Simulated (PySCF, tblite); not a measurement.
# CH9FGeSi2: geometry, infrared bands and NMR shifts

Wanted: the infrared bands and NMR shifts of CH9FGeSi2 (`C[Si@](F)([SiH3])[GeH3]`), by calculation.

The runs use tblite 0.8.0 and PySCF 2.14.0, with density-fitted response routines of our own; the level of theory stands in each step. All values are computed, except where a source is named. Atoms count from 0, in the outputs and in this text.

## Step 1: The molecule as given

14 atoms, charge 0, multiplicity 1; geometry from: force field or distance geometry start.

Bonds of the start (Å): C0–Si1 1.86, Si1–F2 1.70, Si1–Si3 2.22, Si1–Ge4 2.31, C0–H5 1.13, C0–H6 1.11, C0–H7 1.10, Si3–H8 1.46, Si3–H9 1.49, Si3–H10 1.47, Ge4–H11 1.55, Ge4–H12 1.55, Ge4–H13 1.55.

## Step 2: Relaxing the molecule with GFN2-xTB

What the job is given:

```
{"job": {"kind": "relax", "xc": "GFN2-xTB", "basis": "xTB"}, "charge": 0, "multiplicity": 1}
C     -0.891200    -1.669400    -0.083800
Si    -0.068300    -0.227000     0.751200
F      0.097100    -0.647700     2.387300
Si    -1.242000     1.655700     0.596700
Ge     2.085800     0.125700    -0.015400
H     -1.975300    -1.440700    -0.300300
H     -0.921200    -2.552000     0.594100
H     -0.359300    -1.991000    -0.986000
H     -2.594900     1.389200     0.120100
H     -1.296200     2.251900     1.955800
H     -0.543800     2.517700    -0.363600
H      2.113500     0.353700    -1.547400
H      2.945200    -1.108300     0.380200
H      2.650100     1.341600     0.768800
```

Launch:

```console
> OMP_NUM_THREADS=1 python probes_run.py task.json out
```

This one command runs all jobs of the session in turn.

Output:

```text
step      E/eV     max force
  0    -459.12064    1.863
  1    -459.26930    0.720
  2    -459.33078    0.640
  3    -459.36676    0.636
  4    -459.43365    0.617
  5    -459.45574    0.570
  6    -459.48382    0.398
  7    -459.50069    0.433
  8    -459.52187    0.467
  9    -459.53379    0.384
 10    -459.54105    0.266
 11    -459.54623    0.282
 12    -459.55098    0.226
 13    -459.55409    0.125
 14    -459.55599    0.128
 15    -459.55735    0.099
 16    -459.55863    0.113
 17    -459.55981    0.103
 18    -459.56067    0.068
 19    -459.56127    0.058
 20    -459.56187    0.066
 21    -459.56256    0.093
 22    -459.56318    0.084
 23    -459.56364    0.053
 24    -459.56401    0.051
 25    -459.56440    0.060
 26    -459.56482    0.062
 27    -459.56521    0.061
 28    -459.56559    0.072
 29    -459.56611    0.074
 30    -459.56689    0.094
 31    -459.56786    0.111
 32    -459.56874    0.084
 33    -459.56940    0.078
 34    -459.56998    0.071
 35    -459.57068    0.082
 36    -459.57157    0.090
 37    -459.57235    0.070
 38    -459.57284    0.053
 39    -459.57319    0.046
 40    -459.57357    0.055
 41    -459.57396    0.054
 42    -459.57426    0.039
 43    -459.57444    0.032
 44    -459.57460    0.038
 45    -459.57482    0.045
 46    -459.57518    0.069
 47    -459.57575    0.094
 48    -459.57637    0.089
 49    -459.57672    0.051
 50    -459.57688    0.027
 51    -459.57698    0.027
 52    -459.57708    0.032
 53    -459.57728    0.041
 54    -459.57763    0.052
 55    -459.57808    0.058
 56    -459.57847    0.051
 57    -459.57874    0.031
 58    -459.57891    0.031
 59    -459.57907    0.045
 60    -459.57933    0.039
 61    -459.57989    0.041
 62    -459.58093    0.053
 63    -459.58161    0.086
 64    -459.58194    0.062
 65    -459.58236    0.045
 66    -459.58274    0.041
 67    -459.58313    0.047
 68    -459.58351    0.046
 69    -459.58400    0.060
 70    -459.58443    0.072
 71    -459.58495    0.080
 72    -459.58568    0.064
 73    -459.58630    0.051
 74    -459.58672    0.039
 75    -459.58659    0.109
 76    -459.58708    0.048
 77    -459.58724    0.046
 78    -459.58779    0.067
 79    -459.58807    0.036
 80    -459.58817    0.029
 81    -459.58834    0.035
 82    -459.58846    0.043
 83    -459.58895    0.054
 84    -459.58943    0.077
 85    -459.59015    0.076
 86    -459.59059    0.064
 87    -459.59080    0.039
 88    -459.59095    0.053
 89    -459.59110    0.046
 90    -459.59162    0.053
 91    -459.59210    0.057
 92    -459.59291    0.056
 93    -459.59342    0.039
 94    -459.59366    0.022
 95    -459.59377    0.022
 96    -459.59388    0.025
 97    -459.59397    0.024
 98    -459.59405    0.036
 99    -459.59414    0.026
100    -459.59424    0.033
101    -459.59435    0.021
102    -459.59440    0.017
103    -459.59441    0.010
```

Along the way: (not every step is listed)

```
step  energy from step 0 (eV)  largest force (eV/Å)
   0                   0.0000                1.8633
   1                  -0.1487                0.7197
   2                  -0.2101                0.6404
   3                  -0.2461                0.6361
   4                  -0.3130                0.6167
   5                  -0.3351                0.5695
   6                  -0.3632                0.3981
   7                  -0.3801                0.4334
   8                  -0.4012                0.4666
  17                  -0.4392                0.1032
  26                  -0.4442                0.0623
  35                  -0.4500                0.0816
  44                  -0.4540                0.0383
  53                  -0.4566                0.0415
  62                  -0.4603                0.0531
  71                  -0.4643                0.0796
  80                  -0.4675                0.0286
  89                  -0.4705                0.0456
  98                  -0.4734                0.0357
  99                  -0.4735                0.0260
 100                  -0.4736                0.0333
 101                  -0.4737                0.0208
 102                  -0.4738                0.0171
 103                  -0.4738                0.0097
```

Distances of close pairs at the start and the end, largest changes first:

```
   bond  before (Å)  after (Å)  change (Å)
Si1–Si3       2.224      2.324      +0.100
 Si1–F2       1.697      1.632      -0.065
Ge4–H12       1.555      1.501      -0.054
Ge4–H13       1.553      1.500      -0.053
Ge4–H11       1.549      1.501      -0.048
 C0–Si1       1.859      1.904      +0.045
  C0–H5       1.129      1.087      -0.042
Si1–Ge4       2.313      2.353      +0.039
```

The final coordinates are the input of the step that follows.

## Step 3: Vibrational analysis with GFN2-xTB

What the job is given:

```
{"job": {"kind": "ir", "xc": "GFN2-xTB", "basis": "xTB"}, "charge": 0, "multiplicity": 1}
C     -0.882980    -1.699067    -0.080405
Si    -0.095568    -0.173058     0.741039
F     -0.022694    -0.579407     2.320338
Si    -1.366116     1.767193     0.594133
Ge     2.161243    -0.026754     0.092845
H     -1.912060    -1.839731     0.239126
H     -0.334391    -2.603010     0.175127
H     -0.882234    -1.606007    -1.163085
H     -2.717755     1.488768     0.098617
H     -1.509684     2.450249     1.881203
H     -0.748676     2.712232    -0.342615
H      2.353037     0.184048    -1.381002
H      3.045209    -1.201902     0.391654
H      2.911991     1.125974     0.690882
```

Output:

```text
mode    cm-1     km/mol
  1     -38.4      0.00
  2       6.9      0.03
  3      75.0      1.36
  4     100.8      0.06
  5     118.8      0.33
  6     122.6      4.81
  7     162.4     26.45
  8     194.0     23.64
  9     314.3     23.67
 10     347.2     12.27
 11     358.1     21.32
 12     438.4     43.53
 13     446.3     28.92
 14     481.1     30.90
 15     712.5    103.45
 16     754.4     66.56
 17     762.3    978.50
 18     791.4    104.91
 19     797.5     98.41
 20     807.6    434.09
 21     810.8     27.20
 22     830.1    146.13
 23     888.3    129.05
 24     893.9    140.92
 25    1367.8     12.58
 26    1475.8      1.26
 27    1480.8      1.82
 28    1932.4    248.51
 29    2022.4    516.82
 30    2027.6    503.85
 31    2226.8    240.61
 32    2232.7    345.88
 33    2252.6    287.27
 34    3017.5     18.38
 35    3030.6     28.52
 36    3033.3     10.15
```

The strongest bands and the atoms that carry them (share of the mass-weighted mode):

```
cm⁻¹  km/mol                                atoms
 762   978.5           H10 24 %, H9 24 %, H8 19 %
 808   434.1  H8 27 %, H9 19 %, H10 12 %, H7 10 %
1932   248.5         H12 37 %, H11 34 %, H13 29 %
2022   516.8                   H12 57 %, H11 37 %
2028   503.9                   H13 66 %, H11 28 %
2227   240.6                             H10 93 %
2233   345.9                              H8 93 %
2253   287.3                              H9 96 %
```

## Step 4: Shielding tensors: PBE0/pcSseg-1

Settings changed since step 3:

```diff
@@ -1,2 +1,2 @@
-{"job": {"kind": "ir", "xc": "GFN2-xTB", "basis": "xTB"}, "charge": 0, "multiplicity": 1}
+{"job": {"kind": "nmr", "xc": "PBE0", "basis": "pcSseg-1"}, "charge": 0, "multiplicity": 1}
 C     -0.882980    -1.699067    -0.080405
```

Level: GIAO PBE0/pcSseg-1 NMR shielding, non-relativistic, gas phase.

Output:

```text
coarse grid: 52968 points
cycle   1  E = -2798.3987864876  dE = -5.958e-01  |g| = 1.006e+00  |ddm| = 3.358e+00
cycle   2  E = -2798.3052892704  dE =  9.350e-02  |g| = 1.222e+00  |ddm| = 1.474e+00
cycle   3  E = -2798.4921545805  dE = -1.869e-01  |g| = 1.899e-01  |ddm| = 1.070e+00
cycle   4  E = -2798.4970509703  dE = -4.896e-03  |g| = 5.552e-02  |ddm| = 1.755e-01
cycle   5  E = -2798.4974336079  dE = -3.826e-04  |g| = 7.607e-03  |ddm| = 4.516e-02
cycle   6  E = -2798.4974484155  dE = -1.481e-05  |g| = 1.697e-03  |ddm| = 1.149e-02
cycle   7  E = -2798.4974492053  dE = -7.898e-07  |g| = 4.910e-04  |ddm| = 2.574e-03
final grid: 108056 points
cycle   8  E = -2798.4974302628  dE = -1.862e-08  |g| = 5.928e-04  |ddm| = 1.406e-03
cycle   9  E = -2798.4974302440  dE =  1.874e-08  |g| = 7.264e-04  |ddm| = 1.089e-03
cycle  10  E = -2798.4974303228  dE = -7.881e-08  |g| = 2.503e-05  |ddm| = 5.400e-04
cycle  11  E = -2798.4974303230  dE = -2.087e-10  |g| = 5.336e-06  |ddm| = 4.346e-05
converged SCF energy = -2798.4974303230

GIAO shielding tensors (ppm)
atom      isotropic    diamagn.    paramagn.     s11        s22        s33       span
  0 C      179.716     255.231     -75.515    163.425    185.778    189.945     26.519
  1 Si     293.888     876.970    -583.082    240.455    250.298    390.911    150.457
  2 F      394.553     467.145     -72.591    342.280    395.624    445.756    103.476
  3 Si     462.214     880.535    -418.321    446.952    459.365    480.326     33.374
  4 Ge    1704.850    2758.891   -1054.041   1662.168   1704.506   1747.877     85.709
  5 H       30.634      30.102       0.532     26.127     28.159     37.617     11.490
  6 H       30.587      30.301       0.286     26.092     28.961     36.710     10.618
  7 H       31.630      31.997      -0.367     27.824     29.172     37.895     10.071
  8 H       28.253      29.355      -1.101     24.634     26.466     33.660      9.026
  9 H       27.908      28.821      -0.913     24.647     25.678     33.400      8.753
 10 H       28.314      29.579      -1.264     24.670     27.087     33.186      8.517
 11 H       28.809      30.579      -1.770     22.536     23.280     40.611     18.075
 12 H       28.406      29.923      -1.517     21.851     22.917     40.449     18.598
 13 H       28.534      29.958      -1.423     21.849     23.246     40.509     18.660
```

Wall time 42 s (1 thread of Arm Neoverse N1, shared host); peak memory 0.83 GiB.

The references, computed at this level on geometries of the same kind, shield at (ppm): 1H TMS 31.72, 13C TMS 186.9, 29Si TMS 349.2, 19F CFCl3 170.9, 73Ge GeMe4 1331. Their shielding less the atom's gives the shift. The references are single molecules in the gas phase, so shifts against H2O, NH3, PH3, H3PO4 or CFCl3 are not on the usual liquid scales and can be off by tens of ppm. Atoms listed in one row are averaged.

```
        atoms                               environment  σ (ppm)  δ (ppm)
           C0                methyl carbon bonded to Si    179.7      7.2
  H8, H9, H10        hydrogen on a silicon bonded to Si    28.16     3.56
H11, H12, H13      hydrogen on a germanium bonded to Si    28.58     3.13
   H5, H6, H7  hydrogen on a methyl carbon bonded to Si    30.95     0.77
          Si1            silicon bonded to C, F, Ge, Si    293.9     55.3
          Si3                 silicon bonded to Si, 3 H    462.2   -113.1
           F2                     fluorine bonded to Si    394.6   -223.6
          Ge4               germanium bonded to Si, 3 H     1705     -374
```

Charges from the same density, by scheme (e):

```
atoms  Mulliken    IAO  Hirshfeld  ESP fit
   C0     -0.64  -0.72      -0.21    -0.60
  Si1      0.81   0.84       0.31     0.62
   F2     -0.43  -0.54      -0.22    -0.33
  Si3      0.16   0.26       0.22     0.13
  Ge4     -0.22   0.14       0.18    -0.06
```

Mayer bond orders: C0–Si1 0.94, Si1–F2 0.90, Si1–Si3 0.87, Si1–Ge4 0.86.

## Step 5: Results

| quantity | value |
| --- | --- |
| strongest single infrared mode (GFN2-xTB) | 762 cm⁻¹, 978 km/mol |
| zero-point energy (GFN2-xTB) | 53.3 kcal/mol |
| 13C shifts against TMS (PBE0/pcSseg-1) | 7.2 ppm |
| 1H shifts against TMS (PBE0/pcSseg-1, means over atoms taken as alike) | 3.56, 3.13, 0.77 ppm |
| 29Si shifts against TMS (PBE0/pcSseg-1) | 55.3, -113.1 ppm |
| 19F shifts against CFCl3 (PBE0/pcSseg-1) | -223.6 ppm |
| 73Ge shifts against GeMe4 (PBE0/pcSseg-1) | -374 ppm |

**Reading.** Over 103 steps the energy fell by 0.474 eV; of the close pairs, Si1–Si3 changed most, 2.224 to 2.324 Å. The lowest mode is imaginary (38i cm⁻¹), so the xTB geometry is not a minimum. The strongest single mode, at 762 cm⁻¹, is spread over several atoms, H10, H9, H8 among them. GFN2-xTB is a fitted tight-binding method: band positions and strengths are rough. Its intensities can rank the bands wrongly. At PBE0/pcSseg-1: The widest tensor belongs to Si1: span 150 ppm, with a paramagnetic part of -583 ppm. Spin-orbit coupling is left out, which matters for shieldings and couplings at and beside the heavy atoms.
